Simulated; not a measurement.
# Be4ZnTe: one candidate of a structure search, part 2 of 4

Where does this trial cell of Be4ZnTe go when cell and atoms are let free?

DFT PBE, scalar-relativistic, plane waves, PAW. Earlier steps stand in the parts before.

### 3 A loose first relaxation

Input file input.yaml:

```yaml
crystal:
  lattice:
    - [3.55264856, 0.0, 0.0]
    - [0.0, 3.55264856, 0.0]
    - [0.0, 0.0, 5.90924544]
  atoms:
    - { symbol: Be, position: [0.5, 0.0, 0.69755012] }
    - { symbol: Be, position: [0.0, 0.5, 0.30244988] }
    - { symbol: Be, position: [0.5, 0.0, 0.30244988] }
    - { symbol: Be, position: [0.0, 0.5, 0.69755012] }
    - { symbol: Zn, position: [0.0, 0.0, 0.0] }
    - { symbol: Te, position: [0.5, 0.5, 0.5] }
basis:
  ecutwfc: 420
kpoints:
  mp_grid: { grid: [6, 6, 4] }
hamiltonian:
  xc: pbe
scf:
  occupations: { method: gaussian, width: 0.1 }
  lower_state_search: "off"
output:
  forces: true
  stress: true
  eigenvalues: true
relax:
  adjacent_minimum: "off"
  f_tol: 0.04
  max_steps: 70
  cell: { stress_tol: 0.4 }
```

Run with:

```bash
$ dft run input.yaml --threads 1 --pin off --max-ram 2560MiB --backend cpu --events-out ev --progress --plain --runs-dir out
```

The log of the run:

```text
Warning: RAYON_NUM_THREADS=1 ignored (pool sized by the plan → 1); use --threads N
Engine: dft, aarch64-unknown-linux-gnu
Pseudopotentials: kind: paw
Pseudopotential: Be, paw, valence charge 2, recommended cutoff 420 eV (normal), Be.paw
Pseudopotential: Zn, paw, valence charge 12, recommended cutoff 420 eV (normal), Zn.paw
Pseudopotential: Te, paw, valence charge 16, recommended cutoff 420 eV (normal), Te.paw
Functional definition: PBE
  parameter kappa = 0.804
  parameter beta = 0.06672455060314922
  exchange = pbe_x(kappa = kappa, mu = beta*pi^2/3)
  correlation = pbe_c(beta = beta)
Crystal: 6 atoms, lattice volume = 74.582 Å³
Basis set: ecut = 420 eV, 1463 PW (Γ), exchange–correlation on 48×48×80 points (8 copies of the dense FFT grid, shifted against one another)
Bands: 24, of which v1, the nominal top of the filled ones, is band 18 counted from 1 (17 counted from 0)
Symmetry: 16 space group operations
Space group: P4/mmm (ITA 123), of the structure as read, at distance tolerance 4.2e-5 Å
k-points: 30 of 144
Non-local potential: Be, projectors of the file, l = 0: 2, l = 1: 2, l = 2: 1
Non-local potential: Zn, projectors of the file, l = 0: 2, l = 1: 2, l = 2: 3, l = 3: 1
Non-local potential: Te, projectors of the file, l = 0: 2, l = 1: 2, l = 2: 2, l = 3: 2
PAW form: soft (Blöchl's): semilocal exchange-correlation on the pseudo side does not see the compensation charge
PAW one-centre angular grid: Be, 110 points (default); XC on 64 Gauss nodes
PAW one-centre angular grid: Zn, 590 points (default); XC on 64 Gauss nodes
PAW one-centre angular grid: Te, 590 points (default); XC on 64 Gauss nodes
Initial density: superposition of atomic densities (neutral atoms: chi_scale 0, normalization atom), corrected by the library's trained network
Initial wavefunctions: pseudopotential atomic-orbital guess
Functional: x = pbe(κ = 0.804, μ = 0.2195149727645171), c = pbe(β = 0.06672455060314922)
SCF iter   1: F=—  HF=-10661.266764 eV  |F-HF|=—  |Δ(HF+E_count)|=         —  Δρ=8.29e-3  dr2=9.74e-2  ethr=1.77e-3  ⟨swp⟩=8.0  Hψ=4178  notcnv=0
preconditioner: auto → Kerker (q_TF=auto, 2.416 Å⁻¹)  [metal: Δε(μ)=0.023 eV  Ē_g=9.644 eV  σ=0.100 eV  W_gap=0.13  n_scr=16 (ndim 8)  ℏωp=21.9 eV  f_vac=0.000  D(μ)=4.45/eV (n_scr^D=46)]
SCF iter   2: F=—  HF=-10661.254650 eV  |F-HF|=—  |Δ(HF+E_count)|=   1.21e-2  Δρ=4.92e-3  dr2=3.45e-2  ethr=2.71e-4  ⟨swp⟩=1.0  Hψ=960  notcnv=0
SCF iter   3: F=—  HF=-10661.248729 eV  |F-HF|=—  |Δ(HF+E_count)|=   5.92e-3  Δρ=9.50e-4  dr2=1.08e-3  ethr=9.57e-5  ⟨swp⟩=2.1  Hψ=984  notcnv=0
SCF iter   4: F=—  HF=-10661.248654 eV  |F-HF|=—  |Δ(HF+E_count)|=   7.45e-5  Δρ=6.25e-4  dr2=2.36e-4  ethr=3.01e-6  ⟨swp⟩=2.2  Hψ=1156  notcnv=0
SCF iter   5: F=—  HF=-10661.248713 eV  |F-HF|=—  |Δ(HF+E_count)|=   5.85e-5  Δρ=6.38e-4  dr2=2.82e-4  ethr=6.55e-7  ⟨swp⟩=2.0  Hψ=1023  notcnv=0
SCF iter   6: F=—  HF=-10661.248605 eV  |F-HF|=—  |Δ(HF+E_count)|=   1.07e-4  Δρ=9.56e-5  dr2=1.14e-5  ethr=6.55e-7  ⟨swp⟩=2.0  Hψ=949  notcnv=0
SCF iter   7: F=—  HF=-10661.249054 eV  |F-HF|=—  |Δ(HF+E_count)|=   4.49e-4  Δρ=2.67e-5  dr2=4.13e-7  ethr=3.16e-8  ⟨swp⟩=2.0  Hψ=1071  notcnv=0  defer=1
SCF iter   8: F=-10661.249054 eV  HF=-10661.249055 eV  |F-HF|=3.00e-8  |Δ(HF+E_count)|=   1.53e-7  Δρ=5.32e-6  dr2=3.85e-8  ethr=2.78e-10  ⟨swp⟩=9.3  Hψ=3471  notcnv=0
SCF 1 converged in 8 iterations: F = -10661.249054 eV  dr2 = 3.85e-8
relax step   1: F+E_penalty+E_count = -10661.24905448 eV  Δ(F+E_penalty+E_count) = +0.000e0 eV  max|allowed force component| = 4.346e0 eV/Å  Δτ_max = 0.0000 Å  P = +32.270 GPa  Ω = 74.582 Å³  (8 SCF iters, dr2 threshold 1.00e-7 eV, accepted)
Crystal: 6 atoms, lattice volume = 81.190 Å³
Basis set: ecut = 420 eV, 1579 PW (Γ), exchange–correlation on 48×48×80 points (8 copies of the dense FFT grid, shifted against one another)
Initial density: handed on by an earlier stage of this run
Initial wavefunctions: those handed on with the density
SCF iter   1: F=—  HF=-10665.056076 eV  |F-HF|=—  |Δ(HF+E_count)|=         —  Δρ=2.13e-2  dr2=1.43e0  ethr=3.10e-3  ⟨swp⟩=7.5  Hψ=3838  notcnv=0
preconditioner: auto → Kerker (q_TF=auto, 2.382 Å⁻¹)  [metal: Δε(μ)=0.002 eV  Ē_g=9.489 eV  σ=0.100 eV  W_gap=0.01  n_scr=16 (ndim 8)  ℏωp=21.0 eV  f_vac=0.000  D(μ)=2.31/eV (n_scr^D=16)]
SCF iter   2: F=—  HF=-10664.856242 eV  |F-HF|=—  |Δ(HF+E_count)|=   2.00e-1  Δρ=1.32e-2  dr2=5.92e-1  ethr=3.10e-3  ⟨swp⟩=1.2  Hψ=975  notcnv=0
SCF iter   3: F=—  HF=-10664.728509 eV  |F-HF|=—  |Δ(HF+E_count)|=   1.28e-1  Δρ=4.76e-3  dr2=9.89e-3  ethr=1.64e-3  ⟨swp⟩=2.3  Hψ=997  notcnv=0  defer=26
SCF iter   4: F=—  HF=-10664.724984 eV  |F-HF|=—  |Δ(HF+E_count)|=   3.53e-3  Δρ=1.68e-3  dr2=2.78e-3  ethr=2.75e-5  ⟨swp⟩=2.1  Hψ=1367  notcnv=0  defer=26
SCF iter   5: F=—  HF=-10664.724107 eV  |F-HF|=—  |Δ(HF+E_count)|=   8.77e-4  Δρ=5.92e-4  dr2=1.14e-3  ethr=7.71e-6  ⟨swp⟩=2.0  Hψ=1012  notcnv=0  defer=26
SCF iter   6: F=—  HF=-10664.723895 eV  |F-HF|=—  |Δ(HF+E_count)|=   2.12e-4  Δρ=1.86e-4  dr2=5.88e-5  ethr=3.17e-6  ⟨swp⟩=2.4  Hψ=966  notcnv=0  defer=26
SCF iter   7: F=—  HF=-10664.724600 eV  |F-HF|=—  |Δ(HF+E_count)|=   7.05e-4  Δρ=9.25e-5  dr2=1.02e-5  ethr=1.63e-7  ⟨swp⟩=2.5  Hψ=1163  notcnv=0  defer=26
SCF iter   8: F=—  HF=-10664.724604 eV  |F-HF|=—  |Δ(HF+E_count)|=   4.05e-6  Δρ=2.67e-5  dr2=1.26e-6  ethr=2.84e-8  ⟨swp⟩=2.1  Hψ=984  notcnv=0  defer=26
SCF iter   9: F=-10664.724604 eV  HF=-10664.724604 eV  |F-HF|=1.28e-8  |Δ(HF+E_count)|=   3.20e-7  Δρ=1.21e-5  dr2=1.09e-7  ethr=1.67e-9  ⟨swp⟩=9.1  Hψ=3449  notcnv=0
SCF 2 converged in 9 iterations: F = -10664.724604 eV  dr2 = 1.09e-7
relax step   2: F+E_penalty+E_count = -10664.72460395 eV  Δ(F+E_penalty+E_count) = -3.476e0 eV  max|allowed force component| = 2.459e0 eV/Å  Δτ_max = 0.1932 Å  P = +10.565 GPa  Ω = 81.190 Å³  energy of the carried Pulay correction = -1.993e-3 eV  (9 SCF iters, dr2 threshold 6.00e-7 eV, accepted)
Crystal: 6 atoms, lattice volume = 81.853 Å³
iter 1 solved again at ethr=1.96e-3 eV; its pass at ethr=3.10e-3 eV (dr2=7.05e-1 eV) is discarded
SCF iter   1: F=—  HF=-10666.594468 eV  |F-HF|=—  |Δ(HF+E_count)|=         —  Δρ=1.69e-2  dr2=7.08e-1  ethr=1.96e-3  ⟨swp⟩=1.0  Hψ=4424  notcnv=0
preconditioner: auto → Resta (q_TF=auto, 2.379 Å⁻¹)  ε∞=6.0  [insulator: Δε(μ)=0.182 eV  Ē_g=9.404 eV  σ=0.100 eV  W_gap=0.62  n_scr=20 (ndim 8)  ℏωp=20.9 eV  f_vac=0.000  D(μ)=0.98/eV (n_scr^D=2)  ε∞_Penn≈6.0]
SCF iter   2: F=—  HF=-10666.449375 eV  |F-HF|=—  |Δ(HF+E_count)|=   1.45e-1  Δρ=8.07e-3  dr2=1.77e-1  ethr=1.96e-3  ⟨swp⟩=2.0  Hψ=910  notcnv=0
SCF iter   3: F=—  HF=-10666.411800 eV  |F-HF|=—  |Δ(HF+E_count)|=   3.76e-2  Δρ=5.55e-3  dr2=1.71e-2  ethr=4.93e-4  ⟨swp⟩=2.8  Hψ=1349  notcnv=0  defer=30
SCF iter   4: F=—  HF=-10666.403994 eV  |F-HF|=—  |Δ(HF+E_count)|=   7.81e-3  Δρ=8.29e-4  dr2=6.61e-4  ethr=4.74e-5  ⟨swp⟩=2.1  Hψ=1114  notcnv=0  defer=30
SCF iter   5: F=—  HF=-10666.403994 eV  |F-HF|=—  |Δ(HF+E_count)|=   1.62e-7  Δρ=5.29e-4  dr2=2.60e-4  ethr=1.84e-6  ⟨swp⟩=2.1  Hψ=1139  notcnv=0  defer=30
SCF iter   6: F=—  HF=-10666.404555 eV  |F-HF|=—  |Δ(HF+E_count)|=   5.61e-4  Δρ=4.67e-5  dr2=1.75e-6  ethr=7.21e-7  ⟨swp⟩=2.0  Hψ=1045  notcnv=0  defer=30
SCF iter   7: F=-10666.404555 eV  HF=-10666.404555 eV  |F-HF|=4.23e-9  |Δ(HF+E_count)|=   1.71e-7  Δρ=1.61e-5  dr2=2.11e-7  ethr=1.67e-9  ⟨swp⟩=9.6  Hψ=3924  notcnv=0
SCF 3 converged in 7 iterations: F = -10666.404555 eV  dr2 = 2.11e-7
relax step   3: F+E_penalty+E_count = -10666.40455531 eV  Δ(F+E_penalty+E_count) = -1.680e0 eV  max|allowed force component| = 1.699e0 eV/Å  Δτ_max = 0.1949 Å  P = +5.693 GPa  Ω = 81.853 Å³  energy of the carried Pulay correction = -2.184e-3 eV  (7 SCF iters, dr2 threshold 6.00e-7 eV, accepted)
Crystal: 6 atoms, lattice volume = 82.864 Å³
Basis set: ecut = 420 eV, 1611 PW (Γ), exchange–correlation on 48×48×80 points (8 copies of the dense FFT grid, shifted against one another)
iter 1 solved again at ethr=8.08e-4 eV; its pass at ethr=3.10e-3 eV (dr2=2.91e-1 eV) is discarded
SCF iter   1: F=—  HF=-10667.372734 eV  |F-HF|=—  |Δ(HF+E_count)|=         —  Δρ=1.50e-2  dr2=2.93e-1  ethr=8.08e-4  ⟨swp⟩=1.0  Hψ=4485  notcnv=0
preconditioner: auto → none  [insulator: Δε(μ)=0.183 eV  Ē_g=9.445 eV  σ=0.100 eV  W_gap=0.71  n_scr=16 (ndim 8)  ℏωp=20.8 eV  f_vac=0.004  D(μ)=0.60/eV (n_scr^D=2)  ε∞_Penn≈5.8]
SCF iter   2: F=—  HF=-10667.302360 eV  |F-HF|=—  |Δ(HF+E_count)|=   7.04e-2  Δρ=4.38e-3  dr2=5.15e-2  ethr=8.08e-4  ⟨swp⟩=2.7  Hψ=1147  notcnv=0  defer=1
SCF iter   3: F=—  HF=-10667.291865 eV  |F-HF|=—  |Δ(HF+E_count)|=   1.05e-2  Δρ=2.48e-3  dr2=1.04e-2  ethr=1.43e-4  ⟨swp⟩=2.2  Hψ=1214  notcnv=0  defer=30
SCF iter   4: F=—  HF=-10667.290379 eV  |F-HF|=—  |Δ(HF+E_count)|=   1.49e-3  Δρ=1.83e-3  dr2=2.08e-3  ethr=2.88e-5  ⟨swp⟩=2.1  Hψ=958  notcnv=0  defer=31
SCF iter   5: F=—  HF=-10667.290200 eV  |F-HF|=—  |Δ(HF+E_count)|=   1.79e-4  Δρ=5.72e-4  dr2=2.48e-4  ethr=5.79e-6  ⟨swp⟩=2.0  Hψ=958  notcnv=0  defer=31
SCF iter   6: F=—  HF=-10667.291033 eV  |F-HF|=—  |Δ(HF+E_count)|=   8.33e-4  Δρ=1.57e-4  dr2=1.47e-5  ethr=6.89e-7  ⟨swp⟩=2.0  Hψ=1026  notcnv=0  defer=29
SCF iter   7: F=—  HF=-10667.291040 eV  |F-HF|=—  |Δ(HF+E_count)|=   6.76e-6  Δρ=3.78e-5  dr2=9.19e-7  ethr=4.08e-8  ⟨swp⟩=2.7  Hψ=1224  notcnv=0  defer=29
SCF iter   8: F=-10667.291040 eV  HF=-10667.291040 eV  |F-HF|=5.93e-10  |Δ(HF+E_count)|=   9.29e-8  Δρ=4.14e-6  dr2=1.10e-8  ethr=1.67e-9  ⟨swp⟩=8.8  Hψ=3562  notcnv=0
SCF 4 converged in 8 iterations: F = -10667.291040 eV  dr2 = 1.10e-8
relax step   4: F+E_penalty+E_count = -10667.29103986 eV  Δ(F+E_penalty+E_count) = -8.865e-1 eV  max|allowed force component| = 4.230e-1 eV/Å  Δτ_max = 0.1948 Å  P = +4.417 GPa  Ω = 82.864 Å³  energy of the carried Pulay correction = -2.472e-3 eV  (8 SCF iters, dr2 threshold 6.00e-7 eV, accepted)
Crystal: 6 atoms, lattice volume = 88.172 Å³
Basis set: ecut = 420 eV, 1741 PW (Γ), exchange–correlation on 48×48×80 points (8 copies of the dense FFT grid, shifted against one another)
iter 1 solved again at ethr=2.01e-4 eV; its pass at ethr=3.10e-3 eV (dr2=7.25e-2 eV) is discarded
SCF iter   1: F=—  HF=-10667.436099 eV  |F-HF|=—  |Δ(HF+E_count)|=         —  Δρ=6.66e-3  dr2=7.46e-2  ethr=2.01e-4  ⟨swp⟩=1.9  Hψ=4426  notcnv=0
preconditioner: auto → Resta (q_TF=auto, 2.350 Å⁻¹)  ε∞=5.8  [insulator: Δε(μ)=0.174 eV  Ē_g=9.198 eV  σ=0.100 eV  W_gap=0.77  n_scr=20 (ndim 8)  ℏωp=20.2 eV  f_vac=0.008  D(μ)=0.80/eV (n_scr^D=2)  ε∞_Penn≈5.8]
SCF iter   2: F=—  HF=-10667.418701 eV  |F-HF|=—  |Δ(HF+E_count)|=   1.74e-2  Δρ=3.57e-3  dr2=1.91e-2  ethr=2.01e-4  ⟨swp⟩=2.2  Hψ=1143  notcnv=0
SCF iter   3: F=—  HF=-10667.416552 eV  |F-HF|=—  |Δ(HF+E_count)|=   2.15e-3  Δρ=3.56e-3  dr2=8.74e-3  ethr=5.30e-5  ⟨swp⟩=2.0  Hψ=1225  notcnv=0
SCF iter   4: F=—  HF=-10667.413387 eV  |F-HF|=—  |Δ(HF+E_count)|=   3.16e-3  Δρ=7.51e-4  dr2=6.43e-4  ethr=2.43e-5  ⟨swp⟩=2.2  Hψ=1202  notcnv=0  defer=1
SCF iter   5: F=—  HF=-10667.413578 eV  |F-HF|=—  |Δ(HF+E_count)|=   1.91e-4  Δρ=2.46e-4  dr2=8.15e-5  ethr=1.79e-6  ⟨swp⟩=2.1  Hψ=1027  notcnv=0  defer=1
SCF iter   6: F=—  HF=-10667.414305 eV  |F-HF|=—  |Δ(HF+E_count)|=   7.27e-4  Δρ=8.80e-5  dr2=6.31e-6  ethr=2.26e-7  ⟨swp⟩=2.0  Hψ=1074  notcnv=0  defer=1
SCF iter   7: F=—  HF=-10667.414313 eV  |F-HF|=—  |Δ(HF+E_count)|=   7.87e-6  Δρ=2.82e-5  dr2=6.31e-7  ethr=1.75e-8  ⟨swp⟩=2.0  Hψ=1013  notcnv=0  defer=1
SCF iter   8: F=-10667.414314 eV  HF=-10667.414313 eV  |F-HF|=2.61e-8  |Δ(HF+E_count)|=   6.01e-7  Δρ=9.22e-6  dr2=5.52e-8  ethr=1.67e-9  ⟨swp⟩=8.3  Hψ=3419  notcnv=0
SCF 5 converged in 8 iterations: F = -10667.414314 eV  dr2 = 5.52e-8
relax step   5: F+E_penalty+E_count = -10667.41431352 eV  Δ(F+E_penalty+E_count) = -1.233e-1 eV  max|allowed force component| = 2.079e-2 eV/Å  Δτ_max = 0.0652 Å  P = -0.027 GPa  Ω = 88.172 Å³  energy of the carried Pulay correction = -3.924e-3 eV  (8 SCF iters, dr2 threshold 6.00e-7 eV, accepted)
Basis set: ecut = 420 eV, 1741 PW (Γ), exchange–correlation on 54×54×90 points (8 copies of the dense FFT grid, shifted against one another)
Initial wavefunctions: pseudopotential atomic-orbital guess (no wavefunctions were taken with the density)
iter 1 solved again at ethr=1.79e-7 eV; its pass at ethr=3.10e-3 eV (dr2=6.46e-5 eV) is discarded
SCF iter   1: F=—  HF=-10667.417902 eV  |F-HF|=—  |Δ(HF+E_count)|=         —  Δρ=9.12e-4  dr2=1.94e-5  ethr=1.79e-7  ⟨swp⟩=3.2  Hψ=5671  notcnv=0
preconditioner: auto → Resta (q_TF=auto, 2.350 Å⁻¹)  ε∞=5.9  [insulator: Δε(μ)=0.123 eV  Ē_g=9.116 eV  σ=0.100 eV  W_gap=0.61  n_scr=20 (ndim 8)  ℏωp=20.2 eV  f_vac=0.003  D(μ)=0.94/eV (n_scr^D=2)  ε∞_Penn≈5.9]
SCF iter   2: F=—  HF=-10667.420401 eV  |F-HF|=—  |Δ(HF+E_count)|=   2.50e-3  Δρ=4.70e-4  dr2=8.27e-6  ethr=5.40e-8  ⟨swp⟩=2.0  Hψ=1052  notcnv=0
SCF iter   3: F=—  HF=-10667.421126 eV  |F-HF|=—  |Δ(HF+E_count)|=   7.25e-4  Δρ=1.84e-4  dr2=1.37e-6  ethr=2.30e-8  ⟨swp⟩=2.0  Hψ=999  notcnv=0
SCF iter   4: F=—  HF=-10667.421254 eV  |F-HF|=—  |Δ(HF+E_count)|=   1.28e-4  Δρ=8.60e-6  dr2=4.35e-8  ethr=3.81e-9  ⟨swp⟩=2.0  Hψ=1063  notcnv=0
SCF iter   5: F=—  HF=-10667.421254 eV  |F-HF|=—  |Δ(HF+E_count)|=   2.20e-8  Δρ=2.31e-6  dr2=4.04e-9  ethr=1.21e-10  ⟨swp⟩=2.4  Hψ=1091  notcnv=0
SCF iter   6: F=-10667.421254 eV  HF=-10667.421254 eV  |F-HF|=4.91e-10  |Δ(HF+E_count)|=   5.44e-9  Δρ=1.20e-6  dr2=9.97e-10  ethr=1.07e-11  ⟨swp⟩=4.9  Hψ=2653  notcnv=0
SCF 6 converged in 6 iterations: F = -10667.421254 eV  dr2 = 9.97e-10
relax step   6: F+E_penalty+E_count = -10667.42125381 eV  Δ(F+E_penalty+E_count) = -6.940e-3 eV  max|allowed force component| = 1.977e-2 eV/Å  Δτ_max = 0.0000 Å  P = +0.057 GPa  Ω = 88.172 Å³  stress off target by 7.25e-2 GPa  SCF on the basis re-selected at this cell (its energy is not comparable with the rows above)  (6 SCF iters)
basis re-selected at this cell: Δ(F+E_penalty+E_count) = -6.940e-3 eV, ΔP = +0.084 GPa vs the last step (what re-selecting the basis moved, of the pressure what is left beyond the Pulay correction that the steps carried, after the strain that the cell walked since its last selection, with what the two solves' SCF thresholds leave and, on support functions, any second-order correction that the steps lacked; it is no measure of the basis error at this ecutwfc). The dense FFT grid was sized anew with the basis: this SCF ran on 27×27×45 points, the steps before it on 24×24×40, so part of this shift can come from that change (see relax.cell in the input reference). This SCF's stress stands 7.25e-2 GPa from its target on what of the cell is left free (relax.cell.stress_tol is 4.00e-1 GPa) and its largest allowed force component is 1.98e-2 eV/Å (relax.f_tol is 4.00e-2 eV/Å): within both
SCF converged after 6 iterations
Free energy (F): -10667.421254 eV
Harris-Foulkes:  -10667.421254 eV  (|F-HF|=4.91e-10)
Internal energy: -10667.416534 eV  (E = F + TS)
E sigma→0 (E₀):  -10667.418894 eV
Entropy (-TS):   -0.004720 eV (-0.787 meV/atom)
Fermi energy:    8.466989 eV
--- Per-component energies (eV) ---
  E_band       = -237.808436
  E_kinetic    = 385.662210
  E_local      = -3310.785540  (includes V_loc(G=0)·N_el)
  E_nonlocal   = 309.121030
  E_hartree    = 1689.176017
  E_xc         = -339.656566
  E_vxc        = -238.318441  (∫ρ·V_xc dr)
  E_paw        = -6716.120164  (= ΣΔE_a)
  E_vpaw       = -761.838099  (= ΣTr[D̂ρ^β])
  E_aug_tail   = -0.000547  (compensation charges beyond the density's cutoff)
  E_ewald      = -2684.812974
  E_smearing   = -0.004720  (= −TS)
  E_closure    = -0.000000  (closes the sum)
  Σ components = -10667.421254   (vs F -10667.421254, Δ=0.00e0)
--- Forces (eV/Å), atoms counted from 1 ---
  atom   1  Be     0.00000000    -0.00000000    -0.01976845
  atom   2  Be     0.00000000    -0.00000000     0.01976845
  atom   3  Be    -0.00000000     0.00000000     0.01976845
  atom   4  Be    -0.00000000     0.00000000    -0.01976845
  atom   5  Zn     0.00000000    -0.00000000     0.00000000
  atom   6  Te     0.00000000    -0.00000000     0.00000000
  max |Σ_I F_I| component: 2.08e-17 eV/Å
--- Stress (GPa, compression-positive) ---
        0.072480       0.000000      -0.000000
        0.000000       0.072480      -0.000000
       -0.000000      -0.000000       0.027183
  P = ⅓ Tr σ = 0.0574 GPa (0.574 kbar)
--- Band table (eV; the first three rows and the last of 30) ---
  k-point 0: bands = ["-29.4090", "-29.3952", "-29.3952", "-29.3479", "-29.3308", "-4.9667", "-0.1203", "0.1098", "0.3783", "0.3783", "0.5954", "0.8925", "1.4114", "5.1480", "5.1480", "8.9934", "8.9934", "9.4000", "9.4145", "9.5518", "9.9826", "9.9826", "10.3292", "12.4555"]
  k-point 1: bands = ["-29.4090", "-29.3952", "-29.3952", "-29.3479", "-29.3308", "-4.9252", "-0.5990", "0.1098", "0.3740", "0.3740", "0.5789", "0.5954", "2.7117", "5.3861", "5.3861", "7.5595", "7.7513", "7.7513", "9.4326", "10.2343", "10.3340", "11.5384", "11.5384", "12.7119"]
  k-point 2: bands = ["-29.4090", "-29.3952", "-29.3952", "-29.3479", "-29.3308", "-4.8812", "-0.9565", "0.1099", "0.3698", "0.3698", "0.5328", "0.5954", "4.1125", "5.7956", "5.7956", "5.9273", "6.8779", "6.8779", "9.4717", "10.1388", "11.1441", "11.3892", "12.9233", "13.0128"]
  k-point 29: bands = ["-29.4053", "-29.3971", "-29.3971", "-29.3363", "-29.3341", "-3.4240", "0.2839", "0.3403", "0.3403", "0.4317", "0.6387", "2.6518", "2.7263", "2.7263", "3.0785", "4.1044", "4.1044", "5.5520", "9.5145", "9.5145", "9.8589", "10.5577", "12.8403", "12.8403"]
--- Relaxed structure (5 steps of the walk, 5 accepted, 1 SCFs on fresh bases) ---
  F+E_penalty+E_count = -10667.42125381 eV   max|allowed force component| = 1.977e-2 eV/Å   (the final SCF, on the basis selected at the relaxed cell)
  cell:  # Å, volume = 88.1722 Å³
    - [3.828269549709483, 6.298719457522403e-34, 1.1784700920525786e-33]
    - [9.549671435598482e-34, 3.828269549709483, 1.930252736982672e-34]
    - [1.5546340815738334e-33, 3.210657342380743e-34, 6.016261758093812]
  atoms:
    - { symbol: Be, position: [0.5, 8.003196323063623e-34, 0.8072258015758503] }
    - { symbol: Be, position: [5.657798511925034e-35, 0.5, 0.1927741984241499] }
    - { symbol: Be, position: [0.5, 7.596613055989654e-34, 0.1927741984241499] }
    - { symbol: Be, position: [-5.93955242199098e-34, 0.5, 0.8072258015758503] }
    - { symbol: Zn, position: [2.9769761230165933e-33, -1.0305756422360958e-35, -7.828290965811509e-19] }
    - { symbol: Te, position: [0.5, 0.5, 0.5] }
```

It took 25 s on 1 thread of Arm Neoverse V1, shared host; peak memory 0.39 GiB.

Step by step:

```csv
step,E - E(step 1) (eV/cell),largest force component (eV/Å),pressure (GPa),volume (Å³)
1,0.0000,4.3458,32.27,74.58
2,-3.4756,2.4593,10.56,81.19
3,-5.1555,1.6988,5.69,81.85
4,-6.0420,0.4230,4.42,82.86
5,-6.1653,0.0208,-0.03,88.17
6,-6.1722,0.0198,0.06,88.17
```

Step 1 is the start. Step 6 repeats the geometry before it on a plane-wave basis chosen anew for that cell, so its energy need not be comparable with the rows above.

|  | before | after | change |
| --- | --- | --- | --- |
| a (Å) | 3.553 | 3.828 | +7.8 % |
| b (Å) | 3.553 | 3.828 | +7.8 % |
| c (Å) | 5.909 | 6.016 | +1.8 % |
| volume (Å³/atom) | 12.43 | 14.70 | +18.2 % |
| shortest distance (Å) | 2.126 | 2.238 | +5.3 % |
| space group (0.01 Å) | P4/mmm | P4/mmm | same |

Forces and stress were held to the start's 16 operations: a distortion of lower symmetry was not tested.

(Part 2 of 4 ends here.)
